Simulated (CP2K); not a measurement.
**CH7AlSeSi (SMILES [AlH2][CH2][Se][SiH3]) at PM3**

Aim: the vertical ionisation energy of CH7AlSeSi at PM3, from 2 runs. Input form: an ASE script.

The results are computed with CP2K 2026.2.

1 further run of the same task is left out (set aside as unsound or not needed).

### Step 1. The molecule

The species is CH7AlSeSi (11 atoms), meant as a singlet with charge 0. SMILES: `[AlH2][CH2][Se][SiH3]`. The shape comes from a force field and isn't a relaxed structure. This is one conformer, not always the lowest.

Bond lengths: Al1–C2 1.945 Å, C2–Se3 1.915 Å, Se3–Si4 2.256 Å, Al1–H5 1.574 Å, Al1–H6 1.638 Å, C2–H7 1.084 Å, C2–H8 1.114 Å, Si4–H9 1.549 Å, Si4–H10 1.443 Å, Si4–H11 1.447 Å. Some angles: Al1–C2–Se3 108.0°, C2–Se3–Si4 94.1°, Al1–C2–H7 110.5°, Al1–C2–H8 107.9°, Se3–C2–H7 108.8°, Se3–C2–H8 108.7°, C2–Al1–H5 120.9°, C2–Al1–H6 118.7°, Se3–Si4–H9 106.2°, Se3–Si4–H10 112.8°.

### Step 2. Energy and gradient at PM3

job.py

```python
import numpy as np
from ase import Atoms
from ase.calculators.cp2k import CP2K

atoms = Atoms(['Al', 'C', 'Se', 'Si', 'H', 'H', 'H', 'H', 'H', 'H', 'H'],
              positions=[(-0.531700, 2.486500, -0.427500),
                         (-0.480900, 0.546900, -0.285800),
                         (0.991800, 0.075500, 0.844200),
                         (0.667300, -2.145000, 0.616600),
                         (0.329000, 3.389400, 0.532500),
                         (-0.713000, 3.162200, -1.908200),
                         (-1.396700, 0.175000, 0.159300),
                         (-0.296800, 0.133900, -1.303600),
                         (-0.754700, -2.431200, 1.161500),
                         (1.581300, -2.929100, 1.411800),
                         (0.669800, -2.521200, -0.780200)])
atoms.set_cell([11.0, 14.3, 11.3])
atoms.center()
cp2k_input = """
&FORCE_EVAL
    METHOD Quickstep
    &DFT
        &QS
            METHOD PM3
            EPS_DEFAULT 1.0E-10
            &SE
                &COULOMB
                    CUTOFF [angstrom] 50
                    RC_RANGE [angstrom] 0
                &END COULOMB
                &EXCHANGE
                    CUTOFF [angstrom] 50
                    RC_RANGE [angstrom] 0
                &END EXCHANGE
            &END SE
        &END QS
        &POISSON
            PERIODIC NONE
            POISSON_SOLVER ANALYTIC
        &END POISSON
        &SCF
            SCF_GUESS ATOMIC
            EPS_SCF 1.0E-06
            MAX_SCF 100
            ADDED_MOS 8
            &DIAGONALIZATION
                ALGORITHM STANDARD
            &END DIAGONALIZATION
            &MIXING
                METHOD DIRECT_P_MIXING
                ALPHA 0.4
            &END MIXING
        &END SCF
        &PRINT
            &MOMENTS
                PERIODIC F
                REFERENCE COM
                MAX_MOMENT 1
            &END MOMENTS
            &MO ON
                ENERGIES T
                OCCUPATION_NUMBERS T
                NDIGITS 6
                &EACH
                    QS_SCF 0
                &END EACH
                ADD_LAST NUMERIC
            &END MO
            &HIRSHFELD OFF
            &END HIRSHFELD
        &END PRINT
    &END DFT
    &SUBSYS
    &END SUBSYS
&END FORCE_EVAL
"""
cp2k = CP2K(command="cp2k.psmp -s", label="job", inp=cp2k_input, basis_set=None, basis_set_file=None, potential_file=None, pseudo_potential=None, xc=None, cutoff=None, max_scf=None, charge=None, uks=False,
            force_eval_method=None, print_level="LOW", poisson_solver=None, stress_tensor=False)
atoms.calc = cp2k
print("E / eV:", round(atoms.get_potential_energy(), 6))
forces = atoms.get_forces()
print(np.array2string(forces, precision=5, suppress_small=True))
print("largest force / (eV/A): %.4f" % np.linalg.norm(forces, axis=1).max())
```

Started as:

```bash
$ OMP_NUM_THREADS=1 python job.py
```

The log of the run:

```text
E / eV: -540.650445
[[ 0.99874 -0.46214 -0.80968]
 [ 0.23641  1.04187 -0.69317]
 [ 0.29979  1.78516  0.21761]
 [-1.3555  -1.27835  0.50065]
 [-0.4311  -0.23177 -0.23429]
 [-0.1057  -0.45181  1.2624 ]
 [-0.40971 -0.1567  -0.22151]
 [-0.42757  0.09593  0.55037]
 [ 0.66453  0.10334 -0.28599]
 [ 0.42855 -0.25285  0.19529]
 [ 0.10157 -0.19268 -0.48169]]
largest force / (eV/A): 1.9293
```

job.out:

```text
CP2K| version string:                                       CP2K version 2026.2
 CP2K| Input file name                                                   job.inp

 GLOBAL| Basis set file name                                           BASIS_SET
 GLOBAL| Potential file name                                           POTENTIAL
 GLOBAL| Coordinate file name                                      __STD_INPUT__
 GLOBAL| Method name                                                        CP2K
 GLOBAL| Project name                                                        job
 GLOBAL| Run type                                                   ENERGY_FORCE
 GLOBAL| FFT library                                                       FFTW3
 GLOBAL| Diagonalization library                                       ScaLAPACK
 GLOBAL| Global print level                                                  LOW
 GLOBAL| Total number of message passing processes                             1
 GLOBAL| Number of threads for this process                                    1
 GLOBAL| CPU model name                                 Intel(R) Xeon(R) 6975P-C

 GENERATE|  Preliminary Number of Bonds generated:                             0
 GENERATE|  Achieved consistency in connectivity generation.

 *** WARNING in qs_kind_types.F:2264 :: Information provided in the input ***
[... 5 lines left out ...]
 *** WARNING in qs_kind_types.F:2264 :: Information provided in the input ***
[... 5 lines left out ...]
 *** WARNING in qs_kind_types.F:2264 :: Information provided in the input ***
[... 77 lines left out ...]
  *** SCF run converged in    19 steps ***
[... 9 lines left out ...]
  Heat of formation [kcal/mol]:                                74.91014727802262
[... 14 lines left out ...]
 SE_DIPOLE| Moment [a.u.]           0.91120983       0.09473199       0.31297680
[... 1 line left out ...]
 SE_DIPOLE| Derivative [a.u.]       0.00000000       0.00000000       0.00000000
[... 27 lines left out ...]
 -------------------------------------------------------------------------------
```

Wall time 1.4 s (1 thread of Intel Xeon 6975P-C (Granite Rapids), shared host); peak memory 0.18 GiB.

### Step 3. The doublet cation

calc.py

```python
import numpy as np
from ase import Atoms
from ase.calculators.cp2k import CP2K

atoms = Atoms(['Al', 'C', 'Se', 'Si', 'H', 'H', 'H', 'H', 'H', 'H', 'H'],
              positions=[(-0.531700, 2.486500, -0.427500),
                         (-0.480900, 0.546900, -0.285800),
                         (0.991800, 0.075500, 0.844200),
                         (0.667300, -2.145000, 0.616600),
                         (0.329000, 3.389400, 0.532500),
                         (-0.713000, 3.162200, -1.908200),
                         (-1.396700, 0.175000, 0.159300),
                         (-0.296800, 0.133900, -1.303600),
                         (-0.754700, -2.431200, 1.161500),
                         (1.581300, -2.929100, 1.411800),
                         (0.669800, -2.521200, -0.780200)])
atoms.set_cell([11.0, 14.3, 11.3])
atoms.center()
inp = """
&FORCE_EVAL
 METHOD Quickstep
 &DFT
  CHARGE 1
  MULTIPLICITY 2
  LSD T
  # Quickstep
  &QS
   METHOD PM3
   EPS_DEFAULT 1.0E-10
   &SE
    &COULOMB
     CUTOFF [angstrom] 50
     RC_RANGE [angstrom] 0
    &END COULOMB
    &EXCHANGE
     CUTOFF [angstrom] 50
     RC_RANGE [angstrom] 0
    &END EXCHANGE
   &END SE
  &END QS
  # no periodic images
  &POISSON
   PERIODIC NONE
   POISSON_SOLVER ANALYTIC
  &END POISSON
  &SCF
   SCF_GUESS ATOMIC
   EPS_SCF 1.0E-06
   MAX_SCF 50
   &OT
    MINIMIZER DIIS
    PRECONDITIONER FULL_ALL
   &END OT
   &OUTER_SCF
    EPS_SCF 1.0E-06
    MAX_SCF 10
   &END OUTER_SCF
  &END SCF
  # extra output
  &PRINT
   &MOMENTS
    PERIODIC F
    REFERENCE COM
    MAX_MOMENT 1
   &END MOMENTS
   &MO_CUBES
    NLUMO 1
    NHOMO -1
    WRITE_CUBE F
   &END MO_CUBES
   &HIRSHFELD OFF
   &END HIRSHFELD
  &END PRINT
 &END DFT
 &SUBSYS
 &END SUBSYS
&END FORCE_EVAL
"""
calculator = CP2K(command="cp2k.psmp -s", label="qs", inp=inp, basis_set=None, basis_set_file=None, potential_file=None, pseudo_potential=None, xc=None, cutoff=None, max_scf=None, charge=None, uks=False,
            force_eval_method=None, print_level="LOW", poisson_solver=None, stress_tensor=False)
atoms.calc = calculator
print("E / eV:", round(atoms.get_potential_energy(), 6))
forces = atoms.get_forces()
print(np.array2string(forces, precision=5, suppress_small=True))
print("largest force / (eV/A): %.4f" % np.linalg.norm(forces, axis=1).max())
```

Started as:

```bash
$ OMP_NUM_THREADS=1 python calc.py
```

The log of the run:

```text
E / eV: -532.575296
[[ 0.45329 -0.39026 -0.34804]
 [ 0.47313  0.84048 -0.60371]
 [ 0.05001  1.86425  0.07192]
 [-1.22486 -2.37565  0.5569 ]
 [-0.0443   0.03332  0.06668]
 [-0.14315 -0.0887   0.43448]
 [-0.46354 -0.23785 -0.13837]
 [-0.32574 -0.0266   0.47891]
 [ 0.70025  0.38876 -0.25919]
 [ 0.41301 -0.09616  0.18   ]
 [ 0.1119   0.0884  -0.43956]]
largest force / (eV/A): 2.7302
```

qs.out:

```text
CP2K| version string:                                       CP2K version 2026.2
 CP2K| Input file name                                                    qs.inp

 GLOBAL| Basis set file name                                           BASIS_SET
 GLOBAL| Potential file name                                           POTENTIAL
 GLOBAL| Coordinate file name                                      __STD_INPUT__
 GLOBAL| Method name                                                        CP2K
 GLOBAL| Project name                                                         qs
 GLOBAL| Run type                                                   ENERGY_FORCE
 GLOBAL| FFT library                                                       FFTW3
 GLOBAL| Diagonalization library                                       ScaLAPACK
 GLOBAL| Global print level                                                  LOW
 GLOBAL| Total number of message passing processes                             1
 GLOBAL| Number of threads for this process                                    1
 GLOBAL| CPU model name                                 Intel(R) Xeon(R) 6975P-C

 GENERATE|  Preliminary Number of Bonds generated:                             0
 GENERATE|  Achieved consistency in connectivity generation.

[... 3 lines left out ...]
 *** WARNING in qs_kind_types.F:2264 :: Information provided in the input ***
[... 5 lines left out ...]
 *** WARNING in qs_kind_types.F:2264 :: Information provided in the input ***
[... 79 lines left out ...]
  Step     Update method      Time    Convergence         Total energy    Change
[... 17 lines left out ...]
  Heat of formation [kcal/mol]:                               262.92703408423642
[... 14 lines left out ...]
  Step     Update method      Time    Convergence         Total energy    Change
[... 14 lines left out ...]
  Total energy [eV]:                                         -532.57529611843518
[... 4 lines left out ...]
  outer SCF iter =    2 RMS gradient =   0.44E-06 energy =        -19.5717828584
[... 2 lines left out ...]
 SE_DIPOLE| Dipole type                                             non-periodic
[... 1 line left out ...]
 SE_DIPOLE| Moment [Debye]          1.61011647       1.38566552       0.60178866
[... 2 lines left out ...]
 *** WARNING in qs_scf_post_se.F:140 :: Printing of MO cube files not ***
[... 28 lines left out ...]
 -------------------------------------------------------------------------------
```

Wall time 2.7 s (1 thread of Intel Xeon 6975P-C (Granite Rapids), shared host); peak memory 0.19 GiB.

### Step 4. What came out

At PM3:

| quantity | value |
| --- | --- |
| singlet CH7AlSeSi: total energy | -19.86854 Eh |
| singlet CH7AlSeSi: dipole moment | 2.46 D |
| singlet CH7AlSeSi: HOMO energy | -8.77 eV |
| singlet CH7AlSeSi: LUMO energy | -2.66 eV |
| singlet CH7AlSeSi: HOMO–LUMO gap | 6.11 eV |
| singlet CH7AlSeSi: heat of formation | 74.9 kcal/mol |
| doublet cation: total energy | -19.57178 Eh |
| doublet cation: heat of formation | 261.1 kcal/mol |
| vertical ionisation energy (to the doublet cation) | 8.075 eV |

The vertical ionisation energy comes to 8.08 eV (186 kcal/mol).
